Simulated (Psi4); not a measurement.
# C2H7AlO (SMILES C[CH2][AlH][OH]): M06-2X/6-31G(d) (spherical functions)

What is the vertical ionisation energy of C2H7AlO at M06-2X/6-31G* (spherical functions)? 

The calculation is run with Psi4 1.11.

2 further runs of the same task are left out: 2 set aside as unsound or not needed. Runs told in other sessions of the task aren't counted.

**1. The molecule**

The species is C2H7AlO (11 atoms), meant as a singlet with charge 0. As SMILES, `C[CH2][AlH][OH]`. The coordinates come from a PBE0-D4/def2-TZVP relaxation. This is one conformer, not always the lowest.

Bond lengths: C1–C2 1.529 Å, C2–Al3 1.957 Å, Al3–O4 1.701 Å, C1–H5 1.094 Å, C1–H6 1.094 Å, C1–H7 1.094 Å, C2–H8 1.098 Å, C2–H9 1.098 Å, Al3–H10 1.582 Å, O4–H11 0.956 Å. Some angles: C1–C2–Al3 116.3°, C2–Al3–O4 121.1°, C1–C2–H8 110.2°, C1–C2–H9 110.2°, Al3–C2–H8 107.6°, Al3–C2–H9 107.6°, C2–C1–H5 111.7°, C2–C1–H6 112.3°, C2–C1–H7 111.7°, C2–Al3–H10 123.9°.

**2. A single-point energy at M06-2X/6-31G(d) (spherical functions)**

The input, c2h7alo.xyz:

```xyz
11
C2H7AlO
C     -1.111600     0.829400     0.106400
C      0.175900     0.388000     0.802000
Al     1.254500    -0.947900    -0.137800
O      0.762600    -1.576800    -1.639300
H     -1.791000    -0.011900    -0.058700
H     -1.662600     1.575000     0.687600
H     -0.910600     1.273300    -0.872900
H     -0.049300    -0.010000     1.800700
H      0.818800     1.256800     0.997900
H      2.622300    -1.522700     0.412400
H     -0.043800    -1.310100    -2.077800
```

The input, c2h7alo.py:

```python
import psi4

psi4.set_memory(2200000000)
psi4.set_num_threads(1)
psi4.core.set_output_file('c2h7alo.out', False)

with open('c2h7alo.xyz') as f:
    atoms = ''.join(f.readlines()[2:])
m = psi4.geometry('0 1\n' + atoms + 'symmetry c1')

options = {'basis': '6-31G*', 'puream': True, 'e_convergence': 1e-09, 'd_convergence': 1e-08, 'scf_type': 'pk', 'dft_radial_points': 99, 'dft_spherical_points': 590}
psi4.set_options(options)

energy_value = psi4.energy('M06-2X')
print(f'M06-2X energy: {energy_value:.10f} Eh')
```

Launch:

```
python c2h7alo.py
```

c2h7alo.out:

```text
[...]
  Running in c1 symmetry.
[...]
  Nuclear repulsion =  154.697806134129877
[...]
  Multiplicity = 1
[...]
  Nalpha       = 20
  Nbeta        = 20
[...]
    Number of basis functions: 74
[...]
   @RKS iter   1:  -397.68324387661312   -6.24566e-01   1.10912e-02 ADIIS/DIIS
[...]
   @RKS iter  11:  -397.99853473626013   -1.47224e-11   7.99139e-09 DIIS
[...]
    Orbital Energies [Eh]
    ---------------------
    Doubly Occupied:
       1A    -56.831712     2A    -19.612349     3A    -10.533063
       4A    -10.515296     5A     -4.363991     6A     -2.866897
       7A     -2.862539     8A     -2.860857     9A     -1.080279
      10A     -0.841193    11A     -0.690942    12A     -0.568198
      13A     -0.504371    14A     -0.489040    15A     -0.433272
      16A     -0.416127    17A     -0.405490    18A     -0.386336
      19A     -0.385802    20A     -0.313851
[...]
  @RKS Final Energy:  -397.99853473626013
   => Energetics <=
    Nuclear Repulsion Energy =            154.6978061341298769
    One-Electron Energy =                -855.4967357084985906
    Two-Electron Energy =                 322.2816579307050233
    DFT Exchange-Correlation Energy =     -19.4812630925964818
    Empirical Dispersion Energy =           0.0000000000000000
    VV10 Nonlocal Energy =                  0.0000000000000000
    Total Energy =                       -397.9985347362601260
[...]
 Multipole Moments:
 ------------------------------------------------------------------------------------
     Multipole            Electronic (a.u.)      Nuclear  (a.u.)        Total (a.u.)
 ------------------------------------------------------------------------------------
 L = 1.  Multiply by 2.5417464519 to convert [e a0] to [Debye]
 Dipole X            :          4.0893159           -4.6868172           -0.5975013
 Dipole Y            :         -4.2180880            4.7045078            0.4864198
 Dipole Z            :         -2.2078464            2.3355370            0.1276906
 Magnitude           :                                                    0.7809718
[...]
```

On the terminal:

```text
M06-2X energy: -397.9985347363 Eh
```

Run time: 38 s. Hardware: 1 thread of AMD EPYC 7R43 (Zen 3), shared host; peak memory 1.6 GiB.

**3. The doublet cation, same level**

The input, c2h7alo.in:

```
memory 2200 MB

molecule molecule1 {
  1 2
  C
  C 1 r2
  Al 2 r3 1 a3
  O 3 r4 2 a4 1 d4
  H 1 r5 2 a5 3 d5
  H 1 r6 5 a6 2 d6
  H 1 r7 5 a7 6 d7
  H 2 r8 1 a8 7 d8
  H 2 r9 8 a9 1 d9
  H 3 r10 4 a10 2 d10
  H 4 r11 3 a11 10 d11

  r2 = 1.528512
  r3 = 1.957353
  a3 = 116.27953
  r4 = 1.700583
  a4 = 121.12693
  d4 = -0.38562
  r5 = 1.093905
  a5 = 111.69953
  d5 = 59.81954
  r6 = 1.094218
  a6 = 106.94593
  d6 = -123.22363
  r7 = 1.093836
  a7 = 106.92451
  d7 = -114.28607
  r8 = 1.098417
  a8 = 110.22515
  d8 = 177.34692
  r9 = 1.098413
  a9 = 104.14862
  d9 = 118.22173
  r10 = 1.582401
  a10 = 115.00439
  d10 = -179.94686
  r11 = 0.955872
  a11 = 123.08474
  d11 = -179.94909
  symmetry c1
}

set reference uks
set puream true
set e_convergence 1e-09
set d_convergence 1e-08
set scf_type pk
set dft_radial_points 99
set dft_spherical_points 590
set maxiter 100

result, w = energy('m06-2x/6-31G*', return_wfn=True)
oeprop(w, 'DIPOLE', 'QUADRUPOLE', 'LOWDIN_CHARGES', title='M06-2X')
print_variables()
```

Launch:

```
psi4 -i c2h7alo.in -o c2h7alo.out -n 1
```

c2h7alo.out:

```text
[...]
  Running in c1 symmetry.
[...]
  Nuclear repulsion =  154.697817065879235
[...]
  Multiplicity = 2
[...]
  Nalpha       = 20
  Nbeta        = 19
[...]
    Number of basis functions: 74
[...]
   @UKS iter   1:  -397.37805949137049   -3.19381e-01   9.92791e-03 DIIS/ADIIS
[...]
   @UKS iter  16:  -397.63832247731131   -1.17666e-11   8.28973e-09 DIIS
[...]
   @S^2 Observed:                7.614028076E-01
[...]
    Orbital Energies [Eh]
    ---------------------
    Alpha Occupied:
       1A    -57.097582     2A    -19.824646     3A    -10.804737
       4A    -10.751119     5A     -4.625705     6A     -3.127320
       7A     -3.126985     8A     -3.122526     9A     -1.287701
      10A     -1.093707    11A     -0.937987    12A     -0.777290
      13A     -0.747235    14A     -0.733488    15A     -0.680841
      16A     -0.643908    17A     -0.633393    18A     -0.616664
      19A     -0.590256    20A     -0.588569
    Alpha Virtual:
      21A     -0.194442    22A     -0.161606    23A     -0.119497
      24A     -0.061111    25A     -0.037648    26A     -0.034211
[...]
  @UKS Final Energy:  -397.63832247731131
   => Energetics <=
    Nuclear Repulsion Energy =            154.6978170658792351
    One-Electron Energy =                -845.9965999937326160
    Two-Electron Energy =                 312.9664117634384866
    DFT Exchange-Correlation Energy =     -19.3059513128963935
    Empirical Dispersion Energy =           0.0000000000000000
    VV10 Nonlocal Energy =                  0.0000000000000000
    Total Energy =                       -397.6383224773113056
  UHF NO Occupations:
  HONO-2 :   18  A 1.9994375
  HONO-1 :   19  A 1.9955353
[...]
 Multipole Moments:
 ------------------------------------------------------------------------------------
     Multipole            Electronic (a.u.)      Nuclear  (a.u.)        Total (a.u.)
 ------------------------------------------------------------------------------------
 L = 1.  Multiply by 2.5417464519 to convert [e a0] to [Debye]
 Dipole X            :         -0.0043135            0.0065288            0.0022153
 Dipole Y            :         -4.1322278            5.6165833            1.4843556
 Dipole Z            :          4.1059880           -4.2435028           -0.1375148
 Magnitude           :                                                    1.4907135
 L = 2.  Multiply by 1.3450342976 to convert [e a0^2] to [Debye ang]
 Quadrupole XX       :        -30.6212267           10.8819384          -19.7392883
 Quadrupole XY       :         -0.6004035            0.6060984            0.0056949
[...]
```

Run time: 1.7 min. Hardware: 1 thread of AMD EPYC 7R43 (Zen 3), shared host; peak memory 1.7 GiB.

**4. What came out**

At M06-2X/6-31G* (spherical functions):

| quantity | value |
| --- | --- |
| singlet C2H7AlO: total energy | -397.99853 Eh |
| singlet C2H7AlO: dipole moment | 1.99 D |
| singlet C2H7AlO: HOMO energy | -8.54 eV |
| singlet C2H7AlO: LUMO energy | 0.24 eV |
| singlet C2H7AlO: HOMO–LUMO gap | 8.78 eV |
| doublet cation: total energy | -397.63832 Eh |
| doublet cation: HOMO energy (highest over α and β) | -15.89 eV |
| doublet cation: LUMO energy (lowest over α and β) | -11.14 eV |
| doublet cation: ⟨S²⟩ | 0.761 |
| vertical ionisation energy (to the doublet cation) | 9.802 eV |

The vertical ionisation energy comes to 9.80 eV (226 kcal/mol). The negative HOMO energy of the first species, 8.54 eV, lies 1.26 eV below that difference.
